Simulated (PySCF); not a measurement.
# H₅O₂PSi: electronic excitations at several levels of theory, part 2 of 2

PySCF 2.14.0. Atoms count from 0.

## 9. TDDFT and polarisability: PBE0/def2-TZVPD

What the job is given:

```
{"job": {"kind": "uv", "xc": "PBE0", "basis": "def2-TZVPD"}, "charge": 0, "multiplicity": 1}
O     -1.069386    -1.268335     0.651280
Si    -0.231175    -0.097766    -0.171234
O     -1.159223     1.246864    -0.481733
P      1.377538     0.522844     1.258593
H     -1.864739    -1.621410     0.242253
H      0.245720    -0.627801    -1.490058
H     -1.452397     1.371118    -1.388224
H      2.129916     1.170315     0.229194
H      2.083853    -0.711992     1.117142
```

Method: TDDFT PBE0/def2-TZVPD, vertical, gas phase, core orbitals frozen in the response.

What it wrote:

```text
coarse grid: 8520 points
cycle   1  E = -783.9140319617  dE =  3.078e-01  |g| = 9.747e-01  |ddm| = 2.258e+00
cycle   2  E = -783.6064213138  dE =  3.076e-01  |g| = 1.604e+00  |ddm| = 1.368e+00
cycle   3  E = -784.0800109464  dE = -4.736e-01  |g| = 6.887e-02  |ddm| = 8.856e-01
cycle   4  E = -784.0810081745  dE = -9.972e-04  |g| = 2.142e-02  |ddm| = 7.392e-02
cycle   5  E = -784.0810945910  dE = -8.642e-05  |g| = 1.008e-02  |ddm| = 2.521e-02
cycle   6  E = -784.0811109237  dE = -1.633e-05  |g| = 3.122e-03  |ddm| = 6.793e-03
cycle   7  E = -784.0811126141  dE = -1.690e-06  |g| = 4.984e-04  |ddm| = 2.344e-03
final grid: 73128 points
cycle   8  E = -784.0798095553  dE = -2.886e-05  |g| = 5.925e-03  |ddm| = 3.707e-02
cycle   9  E = -784.0798035761  dE =  5.979e-06  |g| = 8.199e-03  |ddm| = 8.270e-03
cycle  10  E = -784.0798148799  dE = -1.130e-05  |g| = 7.918e-04  |ddm| = 4.503e-03
cycle  11  E = -784.0798149808  dE = -1.009e-07  |g| = 1.264e-04  |ddm| = 7.203e-04
cycle  12  E = -784.0798149847  dE = -3.952e-09  |g| = 4.265e-05  |ddm| = 1.941e-04
cycle  13  E = -784.0798149853  dE = -5.361e-10  |g| = 1.113e-05  |ddm| = 4.435e-05
converged SCF energy = -784.0798149853

Static polarisability (au): isotropic 63.299, principal 56.735 58.486 74.677

Singlet excitations
state   eV       nm        f      main configurations
  1   6.2086    199.7   0.01840   H->L 0.94
  2   6.3768    194.4   0.00614   H->L+1 0.84
  3   6.8503    181.0   0.09929   H->L+2 0.93
  4   7.0163    176.7   0.04149   H->L+4 0.60, H->L+3 0.25, H->L+1 0.09
  5   7.1645    173.1   0.20102   H->L+3 0.59, H->L+4 0.27
  6   7.4152    167.2   0.05820   H-1->L 0.85
  7   7.7244    160.5   0.02411   H-2->L 0.87
  8   7.8405    158.1   0.01124   H-1->L+1 0.76
  9   7.9303    156.3   0.02432   H->L+5 0.74
 10   8.0478    154.1   0.02107   H->L+6 0.56

Triplet excitations (Tamm-Dancoff, eV): 5.4717 5.6306 6.3267 6.4468
```

It took 18 s on 1 thread of Arm Neoverse V1, shared host; peak memory 0.79 GiB.

In short: HOMO -7.51 eV, LUMO -0.36 eV; lowest singlet 6.21 eV.

## 10. Ultraviolet spectrum: PBE0/6-31+G*

Settings changed since step 9:

```diff
@@ -1,2 +1,2 @@
-{"job": {"kind": "uv", "xc": "PBE0", "basis": "def2-TZVPD"}, "charge": 0, "multiplicity": 1}
+{"job": {"kind": "uv", "xc": "PBE0", "basis": "6-31+G*"}, "charge": 0, "multiplicity": 1}
 O     -1.069386    -1.268335     0.651280
```

With the program's defaults for keys left out, this is: TDDFT PBE0/6-31+G*, vertical, gas phase, core orbitals frozen in the response.

What it wrote:

```text
coarse grid: 8520 points
cycle   1  E = -783.8301701558  dE =  3.352e-01  |g| = 8.900e-01  |ddm| = 2.990e+00
cycle   2  E = -783.5769419111  dE =  2.532e-01  |g| = 1.437e+00  |ddm| = 2.206e+00
cycle   3  E = -783.9836470522  dE = -4.067e-01  |g| = 5.732e-02  |ddm| = 1.557e+00
cycle   4  E = -783.9843595343  dE = -7.125e-04  |g| = 2.109e-02  |ddm| = 1.318e-01
cycle   5  E = -783.9844847167  dE = -1.252e-04  |g| = 7.863e-03  |ddm| = 4.580e-02
cycle   6  E = -783.9844974145  dE = -1.270e-05  |g| = 2.482e-03  |ddm| = 9.222e-03
cycle   7  E = -783.9844987714  dE = -1.357e-06  |g| = 3.542e-04  |ddm| = 3.644e-03
final grid: 73128 points
cycle   8  E = -783.9319014726  dE = -1.058e-05  |g| = 4.623e-03  |ddm| = 2.325e-02
cycle   9  E = -783.9318972331  dE =  4.240e-06  |g| = 6.667e-03  |ddm| = 1.027e-02
cycle  10  E = -783.9319058474  dE = -8.614e-06  |g| = 4.299e-04  |ddm| = 5.784e-03
cycle  11  E = -783.9319058995  dE = -5.216e-08  |g| = 6.979e-05  |ddm| = 8.285e-04
cycle  12  E = -783.9319059014  dE = -1.837e-09  |g| = 2.387e-05  |ddm| = 2.193e-04
cycle  13  E = -783.9319059016  dE = -2.000e-10  |g| = 6.704e-06  |ddm| = 5.498e-05
converged SCF energy = -783.9319059016

Static polarisability (au): isotropic 56.584, principal 49.722 51.884 68.146

Singlet excitations
state   eV       nm        f      main configurations
  1   6.2004    200.0   0.02341   H->L 0.94
  2   6.5739    188.6   0.00397   H->L+1 0.88
  3   6.7286    184.3   0.12600   H->L+2 0.92
  4   7.0907    174.9   0.18763   H->L+3 0.82, H->L+4 0.09
  5   7.2191    171.7   0.03793   H->L+4 0.80, H->L+3 0.10
  6   7.3945    167.7   0.03990   H-1->L 0.88
  7   7.7085    160.8   0.01532   H-2->L 0.91
  8   7.7897    159.2   0.05640   H->L+5 0.93
  9   7.9278    156.4   0.01825   H-1->L+1 0.82
 10   8.0900    153.3   0.01158   H->L+6 0.96

Triplet excitations (Tamm-Dancoff, eV): 5.5689 5.8832 6.3034 6.4066
```

It took 5.7 s on 1 thread of Arm Neoverse V1, shared host; peak memory 0.47 GiB.

In short: HOMO -7.49 eV, LUMO -0.38 eV; lowest singlet 6.20 eV.

## 11. Run by run: electronic excitations

Excitations and ground-state properties, with basis size and wall time:

| run | lowest singlet (eV) | brightest (eV) | f | gap (eV) | α (Å³) | μ (D) | functions | time |
| --- | --- | --- | --- | --- | --- | --- | --- | --- |
| wB97X-D/def2-SVPD | 6.77 | 7.45 | 0.239 | 10.80 | 9.14 | 2.97 | 134 | 19 s |
| LC-wPBE/def2-SVPD | 6.94 | 7.76 | 0.267 | 11.71 | 8.95 | 3.05 | 134 | 27 s |
| PBE0/6-31G* | 6.83 | 7.91 | 0.191 | 8.21 | 7.29 | 3.54 | 74 | 4.6 s |
| PBE0/def2-SVP | 6.85 | 8.28 | 0.175 | 8.25 | 7.40 | 3.25 | 89 | 5.3 s |
| PBE0/def2-TZVP | 6.49 | 7.57 | 0.301 | 7.72 | 8.56 | 2.97 | 166 | 12 s |
| PBE0/aug-cc-pVDZ | 6.11 | 7.01 | 0.172 | 7.01 | 9.42 | 2.83 | 145 | 11 s |
| PBE0/def2-TZVPD | 6.21 | 7.16 | 0.201 | 7.15 | 9.38 | 2.81 | 211 | 18 s |
| PBE0/6-31+G* | 6.20 | 7.09 | 0.188 | 7.11 | 8.38 | 3.38 | 90 | 5.7 s |

## 12. Summary of results

This closing draws on all 2 parts.

| quantity | value |
| --- | --- |
| point group | C1 |
| rotational constants (main isotopes) | 6.22, 3.10, 2.30 GHz |
| lowest singlet (wB97X-D/def2-SVPD) | 6.77 eV (183 nm), f = 0.017 |
| brightest single state of those computed | state 3, 7.45 eV, f = 0.239 |
| lowest triplet | 5.90 eV |
| vertical ionisation energy (ΔSCF) | 9.75 eV |
| range of the lowest singlet | 6.11 to 6.94 eV |

**Reading.** Single values in the summary come from the first run of each kind that ended normally (wB97X-D/def2-SVPD), which need not be the best level. Over 21 steps the energy fell by 0.158 eV; of the close pairs, P3–H8 changed most, 1.361 to 1.430 Å. No frequency check was run at this level, so the end point may be a saddle. The first singlet state (HOMO→LUMO+1 0.60, HOMO→LUMO+4 0.26) lies at 6.77 eV and is weak; of the 10 states computed, the strongest absorption comes from state 3 at 7.45 eV. The lowest triplet lies 0.87 eV below the lowest singlet (triplets in Tamm-Dancoff, singlets in full TDDFT). The orbital energy would give 9.32 eV for ionisation, ΔSCF gives 9.75 eV. The lowest singlet runs from 6.11 eV (PBE0/aug-cc-pVDZ) to 6.94 eV (LC-wPBE/def2-SVPD), while the orbital gap spans 7.01 to 11.71 eV. The lowest state need not be the same one in every run.
